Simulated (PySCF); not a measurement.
# MnN₅H₁₅ (+2): ligand-field states

Aim: compute the ligand-field states of MnN₅H₁₅ (+2).

Computed with PySCF 2.14.0 and routines of our own; the level stands in each step. Atoms count from 0.

## 1. The starting structure

21 atoms, charge 2, states of the metal's open shell are computed; geometry from: model geometry, bond lengths from ionic radii.

## 2. Ligand-field states: state-averaged CASSCF

What the job is given:

```
{"job": {"kind": "lf", "basis": {"metal": "x2c-TZVPall", "ligand": "x2c-SVPall"}, "nevpt": true}, "charge": 2, "metal": "Mn", "open_shell": "d5"}
Mn     0.000000     0.000000     0.000000
N      0.000000     0.000000     2.200000
H      0.942357     0.000000     2.590337
H     -0.471179     0.816105     2.590337
H     -0.471179    -0.816105     2.590337
N      2.166577     0.000000    -0.382026
H      2.387345     0.000000    -1.377848
H      2.632803     0.816105     0.014213
H      2.632803    -0.816105     0.014213
N     -2.166577     0.000000    -0.382026
H     -2.387345     0.000000    -1.377848
H     -2.632803    -0.816105     0.014213
H     -2.632803     0.816105     0.014213
N      0.000000     2.166577    -0.382026
H      0.000000     2.387345    -1.377848
H     -0.816105     2.632803     0.014213
H      0.816105     2.632803     0.014213
N     -0.000000    -2.166577    -0.382026
H     -0.000000    -2.387345    -1.377848
H      0.816105    -2.632803     0.014213
H     -0.816105    -2.632803     0.014213
```

With the program's defaults for keys left out, this is: state-averaged CASSCF of the metal d shell, SC-NEVPT2 on the averaged canonical orbitals, state-interaction spin-orbit coupling.

Launch:

```bash
OMP_NUM_THREADS=1 python lf_run.py task.json out
```

This one command runs all jobs of the session in turn.

What it wrote:

```text
basis functions 193, electrons 73, active (5e, 5o)
stage 1: DIIS on the effective Fock matrix, level shift 0.30
cycle   1  E = -1437.0645666962  dE = -1.437e+03  max|g| = 6.420e-01
cycle   2  E = -1436.5003861960  dE =  5.642e-01  max|g| = 1.056e+00
cycle   3  E = -1437.0080714143  dE = -5.077e-01  max|g| = 1.144e+00
cycle   4  E = -1437.6475623947  dE = -6.395e-01  max|g| = 1.572e-01
cycle   5  E = -1437.7180537991  dE = -7.049e-02  max|g| = 6.763e-02
cycle   6  E = -1437.7263416360  dE = -8.288e-03  max|g| = 5.638e-02
cycle   7  E = -1437.7285636776  dE = -2.222e-03  max|g| = 4.521e-02
cycle   8  E = -1437.7312165178  dE = -2.653e-03  max|g| = 2.216e-02
cycle   9  E = -1437.7318994196  dE = -6.829e-04  max|g| = 9.235e-03
cycle  10  E = -1437.7320307128  dE = -1.313e-04  max|g| = 7.101e-03
cycle  11  E = -1437.7320623313  dE = -3.162e-05  max|g| = 5.077e-03
...
cycle  32  E = -1437.7320980559  dE = -1.030e-08  max|g| = 1.237e-04
cycle  33  E = -1437.7320980628  dE = -6.875e-09  max|g| = 9.146e-05
cycle  34  E = -1437.7320980651  dE = -2.362e-09  max|g| = 7.808e-05
cycle  35  E = -1437.7320980670  dE = -1.915e-09  max|g| = 6.577e-05
cycle  36  E = -1437.7320980682  dE = -1.160e-09  max|g| = 5.631e-05
cycle  37  E = -1437.7320980690  dE = -7.760e-10  max|g| = 4.912e-05
cycle  38  E = -1437.7320980696  dE = -5.912e-10  max|g| = 4.263e-05
cycle  39  E = -1437.7320980699  dE = -3.897e-10  max|g| = 3.761e-05
cycle  40  E = -1437.7320980702  dE = -2.783e-10  max|g| = 3.321e-05
stage 2: quasi-Newton rotations from the point of smallest gradient
cycle  42  E = -1437.7320980713  dE = -1.048e-09  max|g| = 5.955e-06
converged average energy = -1437.7320980713

 mult deg   label        CASSCF/cm-1   NEVPT2/cm-1
   6   1   6A'                 0.0           0.0
   4   1   4A''            21786.2       16137.2
   4   2   4G              24415.9       19207.8
   4   1   4A'             28697.8       25041.6
   4   1   4A'             28787.4       25510.9
   4   1   4A''            28787.3       25511.2
   2   1   2A''            33726.1       26781.9
   2   1   2A'             33727.1       26784.1
   4   1   4A''            29671.8       26820.1
   4   1   4A'             29667.6       26962.0
   4   1   4A'             29762.6       27131.2
   2   1   2A''            34073.9       27132.4
   2   1   2A''            35752.9       29822.3
   4   1   4A''            34809.8       30271.2
   4   1   4A'             34809.8       30271.2
   4   1   4A'             35502.1       30329.0
   2   1   2A''            36952.6       30816.2
   2   1   2A'             36840.9       31128.7
   4   1   4A''            36701.2       31786.9
   4   1   4A'             36919.9       32408.6
   2   2   2I              38555.8       33314.7
   4   1   4A''            37870.6       34004.7
   4   1   4A'             37870.7       34004.8
   2   1   2A'             39727.1       34406.9
   2   2   2I              40472.2       35751.3
   2   1   2A''            42489.7       36146.4
   2   1   2A'             42489.8       36146.5
   2   1   2A'             41744.3       38367.9
   4   1   4A''            41247.5       38528.7
   2   1   2A'             44661.0       38904.9
   2   1   2A'             42243.2       39132.3
   2   2   2F              46395.6       39712.0
   2   1   2A''            44288.5       39802.7
   2   1   2A''            46775.9       40310.6
   2   1   2A'             46676.0       40853.9
   2   2   2G              48006.4       42158.4
   2   1   2A'             49163.6       42756.4
   4   1   4A'             50260.0       44155.7
   4   1   4A''            50259.8       44156.4
   2   1   2A'             51302.3       44253.3
   4   1   4A''            50570.1       44790.2
   2   1   2A''            50940.6       44863.0
   2   1   2A''            51593.0       45680.1
   2   1   2A'             52780.5       46386.7
   4   1   4A''            51642.7       46490.9
   2   1   2A'             52427.2       46535.9
   2   1   2A''            52427.2       46536.1
   2   1   2A'             51672.5       46918.2
   2   1   2A'             52912.2       48042.6
   2   1   2A''            52911.9       48042.9
   4   1   4A'             53349.0       48347.2
   2   2   2F              55677.2       48925.9
   2   1   2A''            55079.3       49062.1
   2   1   2A''            55152.8       50181.6
   2   2   2G              56024.0       50539.0
   2   1   2A'             58661.3       51565.9
   4   2   4F              55733.6       51623.4
   2   1   2A''            57919.4       52448.6
   2   1   2A'             57921.7       52534.3
   2   1   2A'             57900.6       53117.0

spin-orbit levels / cm-1
      0.00  x2  6A' 1.00
      0.57  x2  6A' 1.00
      1.72  x2  6A' 1.00
  16133.01  x2  4A'' 1.00
  16141.01  x2  4A'' 1.00
  19141.47  x2  4G 1.00
  19190.10  x2  4G 1.00
  19224.45  x2  4G 1.00
  19269.23  x2  4G 1.00
  25027.64  x2  4A' 0.97
  25034.39  x2  4A' 0.99
  25428.49  x2  4A' 0.49 4A'' 0.49
  25445.42  x2  4A' 0.48 4A'' 0.47
  25500.89  x2  4A'' 0.48 4A' 0.48
  25592.70  x2  4A'' 0.50 4A' 0.50
  26600.28  x2  2A'' 0.37 2A' 0.36 4A'' 0.11
  26747.82  x2  4A'' 0.70 2A' 0.14 2A'' 0.14
  26839.97  x2  4A'' 0.87 2A'' 0.04 2A' 0.04
  26929.84  x2  4A' 0.84 4A'' 0.07 2A' 0.03
  26965.94  x2  4A' 0.98
  27027.09  x2  2A' 0.31 2A'' 0.31 4A'' 0.23
  27128.88  x2  4A' 1.00
  27132.27  x2  4A' 0.99
  27244.34  x2  2A'' 0.84 2A' 0.07 2A'' 0.07
  29841.39  x2  2A'' 0.95
  30084.86  x2  4A'' 0.48 4A' 0.48
  30161.18  x2  4A'' 0.39 4A' 0.39 4A' 0.21
  30188.96  x2  4A' 0.61 4A' 0.17 4A'' 0.17
  30365.48  x2  4A'' 0.41 4A' 0.41 4A' 0.14
  30372.90  x2  4A' 0.78 4A' 0.11 4A'' 0.11
```

Wall time 22 s (1 thread of Arm Neoverse V2, shared host); peak memory 0.47 GiB.

From this job:

| quantity | value |
| --- | --- |
| spin-orbit constant ζ | 305 cm⁻¹ |

Powder susceptibility:

| T (K) | χT (cm³ K/mol) | μ(eff) |
| --- | --- | --- |
| 2 | 4.329 | 5.88 |
| 5 | 4.375 | 5.92 |
| 10 | 4.383 | 5.92 |
| 20 | 4.385 | 5.92 |
| 30 | 4.385 | 5.92 |
| 50 | 4.385 | 5.92 |
| 75 | 4.386 | 5.92 |
| 100 | 4.386 | 5.92 |
| 150 | 4.386 | 5.92 |
| 200 | 4.386 | 5.92 |
| 250 | 4.386 | 5.92 |
| 300 | 4.386 | 5.92 |

## 3. Ligand-field states: state-averaged CASSCF (apical angle at 90°)

What the job is given:

```
{"job": {"kind": "lf", "basis": {"metal": "x2c-TZVPall", "ligand": "x2c-SVPall"}, "nevpt": true, "reuse": true}, "charge": 2, "metal": "Mn", "open_shell": "d5"}
Mn     0.000000     0.000000     0.000000
N      0.000000     0.000000     2.200000
H      0.942357     0.000000     2.590337
H     -0.471179     0.816105     2.590337
H     -0.471179    -0.816105     2.590337
N      2.200000     0.000000     0.000000
H      2.590337     0.942357     0.000000
H      2.590337    -0.471179     0.816105
H      2.590337    -0.471179    -0.816105
N     -2.200000     0.000000     0.000000
H     -2.590337    -0.942357     0.000000
H     -2.590337     0.471179     0.816105
H     -2.590337     0.471179    -0.816105
N      0.000000     2.200000     0.000000
H      0.000000     2.590337     0.942357
H      0.816105     2.590337    -0.471179
H     -0.816105     2.590337    -0.471179
N     -0.000000    -2.200000     0.000000
H     -0.000000    -2.590337    -0.942357
H      0.816105    -2.590337     0.471179
H     -0.816105    -2.590337     0.471179
```

Level: state-averaged CASSCF of the metal d shell, SC-NEVPT2 on the averaged canonical orbitals, state-interaction spin-orbit coupling.

What it wrote:

```text
basis functions 193, electrons 73, active (5e, 5o)
start from the orbitals of the previous structure
stage 1: DIIS on the effective Fock matrix, level shift 0.30
cycle   1  E = -1406.5216898450  dE = -1.407e+03  max|g| = 4.079e+00
cycle   2  E = -1433.5225743888  dE = -2.700e+01  max|g| = 1.526e+00
cycle   3  E = -1436.6440568734  dE = -3.121e+00  max|g| = 8.660e-01
cycle   4  E = -1437.4066031911  dE = -7.625e-01  max|g| = 2.737e-01
cycle   5  E = -1437.6378082563  dE = -2.312e-01  max|g| = 1.332e-01
cycle   6  E = -1437.6980722695  dE = -6.026e-02  max|g| = 5.459e-02
cycle   7  E = -1437.7128122497  dE = -1.474e-02  max|g| = 5.380e-02
cycle   8  E = -1437.7179041056  dE = -5.092e-03  max|g| = 1.657e-02
cycle   9  E = -1437.7187673554  dE = -8.632e-04  max|g| = 1.052e-02
cycle  10  E = -1437.7190333178  dE = -2.660e-04  max|g| = 3.457e-03
cycle  11  E = -1437.7190852230  dE = -5.191e-05  max|g| = 1.406e-03
cycle  12  E = -1437.7190933665  dE = -8.144e-06  max|g| = 1.702e-03
cycle  13  E = -1437.7190963067  dE = -2.940e-06  max|g| = 7.852e-04
cycle  14  E = -1437.7190973369  dE = -1.030e-06  max|g| = 3.881e-04
cycle  15  E = -1437.7190976074  dE = -2.705e-07  max|g| = 2.956e-04
cycle  16  E = -1437.7190976984  dE = -9.100e-08  max|g| = 1.534e-04
cycle  17  E = -1437.7190977252  dE = -2.684e-08  max|g| = 8.644e-05
cycle  18  E = -1437.7190977343  dE = -9.066e-09  max|g| = 4.921e-05
cycle  19  E = -1437.7190977365  dE = -2.188e-09  max|g| = 3.200e-05
cycle  20  E = -1437.7190977376  dE = -1.140e-09  max|g| = 9.731e-06
converged average energy = -1437.7190977376

 mult deg   label        CASSCF/cm-1   NEVPT2/cm-1
   6   1   6S                  0.0           0.0
   4   1   4G              21267.2       15525.9
   4   1   4G              23408.7       17928.0
   4   1   4G              23451.9       18008.0
   2   1   2I              32009.5       24554.1
   4   1   4G              28171.7       24579.5
   4   1   4G              28223.2       24667.1
   4   1   4G              28552.9       24837.2
   2   1   2I              32268.1       24934.3
   2   1   2I              32355.4       25067.3
   4   1   4G              29557.9       26659.2
   4   1   4G              29657.6       27014.8
   4   1   4G              29790.7       27122.8
   2   1   2I              35286.8       29246.0
   4   1   4D              34392.6       29854.3
   4   1   4D              34423.8       29892.7
   2   1   2I              36547.2       30316.9
   4   1   4D              35544.6       30358.6
   2   1   2I              36349.4       30530.0
   4   1   4D              36751.7       31769.8
   2   1   2I              37633.2       32095.4
   2   1   2I              37645.2       32133.8
   4   1   4D              36836.0       32371.6
   2   1   2I              39296.2       33806.7
   2   1   2I              39726.4       34653.0
   2   1   2I              39710.2       34656.1
   4   1   4P              38575.7       34897.7
   4   1   4P              38626.7       34981.8
   2   1   2I              42641.6       36482.4
   2   1   2I              42662.8       36544.1
   2   1   2I              41168.0       37395.4
   2   1   2F              45508.8       38690.2
   2   1   2D              44544.2       38693.6
   2   1   2F              45502.9       38707.4
   4   1   4P              41601.0       38866.4
   2   1   2I              42168.6       39028.8
   2   1   2I              44229.9       39871.1
   2   1   2D              45845.3       40126.0
   2   1   2F              46666.4       40149.6
   2   1   2G              47666.6       41595.3
   2   1   2G              47677.2       41624.6
   2   1   2D              49206.7       42714.7
   2   1   2G              50644.6       43483.7
   4   1   4F              50474.9       44463.1
   4   1   4F              50517.6       44509.6
   2   1   2H              50820.6       44647.2
   4   1   4F              50586.2       44901.0
   2   1   2G              51510.8       45564.9
   2   1   2F              52054.4       46185.6
   2   1   2F              52063.8       46196.2
   2   1   2G              52807.7       46308.9
   4   1   4F              51878.8       46854.4
   2   1   2F              51966.8       47254.8
   2   1   2F              55187.0       48386.9
   2   1   2F              55188.5       48424.4
   2   1   2H              53347.9       48434.5
   2   1   2H              53393.0       48481.0
   4   1   4F              53477.2       48505.5
   2   1   2F              55082.7       48873.5
   2   1   2G              55313.5       50365.6

spin-orbit levels / cm-1
      0.00  x2  6S 1.00
      0.55  x2  6S 1.00
      1.65  x2  6S 1.00
  15520.51  x2  4G 1.00
  15528.79  x2  4G 1.00
  17885.94  x2  4G 0.76 4G 0.24
  17925.14  x2  4G 0.94 4G 0.06
  18009.99  x2  4G 0.94 4G 0.06
  18045.74  x2  4G 0.76 4G 0.23
  24324.72  x2  2I 0.33 4G 0.28 2I 0.18
  24505.45  x2  4G 0.68 4G 0.25 2I 0.04
  24544.84  x2  4G 0.45 4G 0.34 2I 0.09
  24631.39  x2  4G 0.41 2I 0.39 4G 0.10
  24731.55  x2  4G 0.68 4G 0.30
  24829.50  x2  4G 0.95
  24852.31  x2  4G 0.89 4G 0.04 2I 0.04
  25074.05  x2  2I 0.58 4G 0.14 2I 0.12
  25251.65  x2  2I 0.66 2I 0.15 4G 0.13
  26657.27  x2  4G 0.99
  26673.79  x2  4G 0.99
  27000.77  x2  4G 0.96 4G 0.03
  27011.84  x2  4G 1.00
  27108.85  x2  4G 0.95 4G 0.04
  27122.41  x2  4G 1.00
  29278.34  x2  2I 0.97
  29688.79  x2  4D 0.55 4D 0.44
  29797.32  x2  4D 0.64 4D 0.34
  29911.21  x2  4D 0.61 4D 0.32 4D 0.04
  30021.70  x2  4D 0.47 4D 0.37 4D 0.07
  30207.04  x2  2I 0.50 4D 0.33 4D 0.08
```

It took 13 s on 1 thread of Arm Neoverse V2, shared host; peak memory 0.48 GiB.

Key values:

| quantity | value |
| --- | --- |
| spin-orbit constant ζ | 306 cm⁻¹ |

Powder susceptibility:

| T (K) | χT (cm³ K/mol) | μ(eff) |
| --- | --- | --- |
| 2 | 4.333 | 5.89 |
| 20 | 4.385 | 5.92 |
| 100 | 4.385 | 5.92 |
| 300 | 4.385 | 5.92 |

## 4. Ligand-field states: state-averaged CASSCF (apical angle at 95°)

What the job is given:

```
{"job": {"kind": "lf", "basis": {"metal": "x2c-TZVPall", "ligand": "x2c-SVPall"}, "nevpt": true, "reuse": true}, "charge": 2, "metal": "Mn", "open_shell": "d5"}
Mn     0.000000     0.000000     0.000000
N      0.000000     0.000000     2.200000
H      0.942357     0.000000     2.590337
H     -0.471179     0.816105     2.590337
H     -0.471179    -0.816105     2.590337
N      2.191628     0.000000    -0.191743
H      2.498348     0.000000    -1.164534
H      2.621546     0.816105     0.243623
H      2.621546    -0.816105     0.243623
N     -2.191628     0.000000    -0.191743
H     -2.498348     0.000000    -1.164534
H     -2.621546    -0.816105     0.243623
H     -2.621546     0.816105     0.243623
N      0.000000     2.191628    -0.191743
H      0.000000     2.498348    -1.164534
H     -0.816105     2.621546     0.243623
H      0.816105     2.621546     0.243623
N     -0.000000    -2.191628    -0.191743
H     -0.000000    -2.498348    -1.164534
H      0.816105    -2.621546     0.243623
H     -0.816105    -2.621546     0.243623
```

Level: state-averaged CASSCF of the metal d shell, SC-NEVPT2 on the averaged canonical orbitals, state-interaction spin-orbit coupling.

What it wrote:

```text
basis functions 193, electrons 73, active (5e, 5o)
start from the orbitals of the previous structure
stage 1: DIIS on the effective Fock matrix, level shift 0.30
cycle   1  E = -1407.8914945147  dE = -1.408e+03  max|g| = 3.692e+00
cycle   2  E = -1433.7116582510  dE = -2.582e+01  max|g| = 1.479e+00
cycle   3  E = -1436.6960353237  dE = -2.984e+00  max|g| = 8.812e-01
cycle   4  E = -1437.4206466181  dE = -7.246e-01  max|g| = 2.662e-01
cycle   5  E = -1437.6483365242  dE = -2.277e-01  max|g| = 1.540e-01
cycle   6  E = -1437.7071706920  dE = -5.883e-02  max|g| = 4.232e-02
cycle   7  E = -1437.7219342519  dE = -1.476e-02  max|g| = 5.378e-02
cycle   8  E = -1437.7269886298  dE = -5.054e-03  max|g| = 1.587e-02
cycle   9  E = -1437.7278259400  dE = -8.373e-04  max|g| = 1.036e-02
cycle  10  E = -1437.7280821132  dE = -2.562e-04  max|g| = 3.687e-03
cycle  11  E = -1437.7281323038  dE = -5.019e-05  max|g| = 1.551e-03
cycle  12  E = -1437.7281398248  dE = -7.521e-06  max|g| = 1.717e-03
cycle  13  E = -1437.7281424998  dE = -2.675e-06  max|g| = 8.359e-04
cycle  14  E = -1437.7281434550  dE = -9.552e-07  max|g| = 4.040e-04
cycle  15  E = -1437.7281437064  dE = -2.514e-07  max|g| = 3.057e-04
cycle  16  E = -1437.7281437929  dE = -8.650e-08  max|g| = 1.591e-04
cycle  17  E = -1437.7281438185  dE = -2.558e-08  max|g| = 8.698e-05
cycle  18  E = -1437.7281438269  dE = -8.402e-09  max|g| = 5.009e-05
cycle  19  E = -1437.7281438289  dE = -2.004e-09  max|g| = 3.191e-05
cycle  20  E = -1437.7281438299  dE = -1.000e-09  max|g| = 1.034e-05
cycle  21  E = -1437.7281438300  dE = -1.335e-10  max|g| = 6.533e-06
converged average energy = -1437.7281438300

 mult deg   label        CASSCF/cm-1   NEVPT2/cm-1
   6   1   6A'                 0.0           0.0
   4   1   4A''            21412.9       15695.6
   4   2   4G              23747.5       18362.1
   4   1   4A'             28585.6       24866.7
   4   1   4A'             28428.6       24971.5
   4   1   4A''            28428.6       24972.0
   2   1   2A''            32728.9       25455.4
   2   1   2A'             32797.3       25618.5
   2   1   2A''            32801.1       25621.1
   4   1   4A''            29615.1       26738.7
   4   1   4A'             29665.0       26992.8
   4   1   4A'             29774.1       27123.1
   2   1   2A''            35411.0       29398.5
   4   1   4A''            34556.1       30020.0
   4   1   4A'             34556.1       30020.0
   4   1   4A'             35502.0       30322.6
   2   1   2A''            36655.7       30451.6
   2   1   2A'             36499.3       30708.5
   4   1   4A''            36737.0       31784.3
   4   1   4A'             36871.9       32387.3
   2   2   2I              37951.5       32509.5
   2   1   2A'             39425.0       33976.2
   4   1   4A''            38339.8       34600.3
   4   1   4A'             38339.9       34600.3
   2   2   2I              39992.4       35033.9
   2   1   2A''            42569.0       36355.2
   2   1   2A'             42569.1       36355.2
   2   1   2A'             41411.0       37811.7
   2   1   2A'             44572.5       38767.3
   4   1   4A''            41509.0       38773.5
   2   2   2F              45809.0       39045.1
   2   1   2A'             42197.8       39066.2
   2   1   2A''            44244.9       39844.4
   2   1   2A''            46671.4       40161.6
   2   1   2A'             46143.5       40369.3
   2   2   2G              47783.5       41812.1
   2   1   2A'             49148.2       42666.8
   2   1   2A'             50866.9       43725.0
   4   1   4A'             50406.6       44354.7
   4   1   4A''            50406.5       44355.5
   2   1   2A''            50871.8       44739.2
   4   1   4A''            50568.2       44838.3
   2   1   2A''            51554.1       45618.3
   2   2   2F              52213.2       46320.4
   2   1   2A'             52782.4       46323.7
   4   1   4A''            51814.8       46753.9
   2   1   2A'             51868.6       47152.1
   2   1   2A''            53193.2       48320.5
   2   1   2A'             53193.5       48320.9
   2   2   2F              55388.5       48511.0
   4   1   4A'             53502.8       48535.1
   2   1   2A''            55090.4       48965.7
   2   1   2A''            55263.6       50304.9
   2   2   2G              56233.9       51003.0
   2   1   2A'             58956.8       52388.0
   4   2   4F              56478.1       52545.6
   2   1   2A''            58086.0       52576.7
   2   1   2A'             58086.4       52580.0
   2   1   2A''            59453.9       52992.7
   2   1   2A'             58010.8       53151.7

spin-orbit levels / cm-1
      0.00  x2  6A' 1.00
      0.57  x2  6A' 1.00
      1.72  x2  6A' 1.00
  15690.88  x2  4A'' 1.00
  15698.99  x2  4A'' 1.00
  18292.15  x2  4G 1.00
  18344.07  x2  4G 1.00
  18379.67  x2  4G 1.00
  18427.57  x2  4G 1.00
  24784.36  x2  4A' 0.37 4A' 0.27 4A'' 0.27
  24840.87  x2  4A' 0.80 4A' 0.09 4A'' 0.09
  24857.21  x2  4A' 0.38 4A'' 0.38 4A' 0.17
  24921.25  x2  4A' 0.45 4A' 0.25 4A'' 0.24
  24948.62  x2  4A'' 0.37 4A' 0.36 4A' 0.19
  25064.96  x2  4A'' 0.50 4A' 0.50
  25356.22  x2  2A'' 0.55 2A'' 0.14 2A' 0.13
  25745.61  x2  2A'' 0.39 2A' 0.29 2A'' 0.27
  25802.44  x2  2A'' 0.46 2A' 0.43 4A'' 0.04
  26739.05  x2  4A'' 0.99
  26758.36  x2  4A'' 0.98
  26975.88  x2  4A' 0.97
  26991.90  x2  4A' 1.00
  27115.73  x2  4A' 0.98
  27121.98  x2  4A' 1.00
  29427.80  x2  2A'' 0.97
  29836.09  x2  4A'' 0.49 4A' 0.49
  29941.04  x2  4A'' 0.48 4A' 0.48 4A' 0.04
  30036.65  x2  4A' 0.40 4A'' 0.40 4A' 0.15
  30144.86  x2  4A' 0.36 4A'' 0.36 4A' 0.17
  30288.24  x2  4A' 0.36 2A'' 0.21 4A' 0.21
```

Run time: 13 s. Hardware: 1 thread of Arm Neoverse V2, shared host; peak memory 0.48 GiB.

In short:

| quantity | value |
| --- | --- |
| spin-orbit constant ζ | 306 cm⁻¹ |

Powder susceptibility:

| T (K) | χT (cm³ K/mol) | μ(eff) |
| --- | --- | --- |
| 2 | 4.329 | 5.88 |
| 20 | 4.385 | 5.92 |
| 100 | 4.385 | 5.92 |
| 300 | 4.385 | 5.92 |

(Part 1 of 2 ends here.)
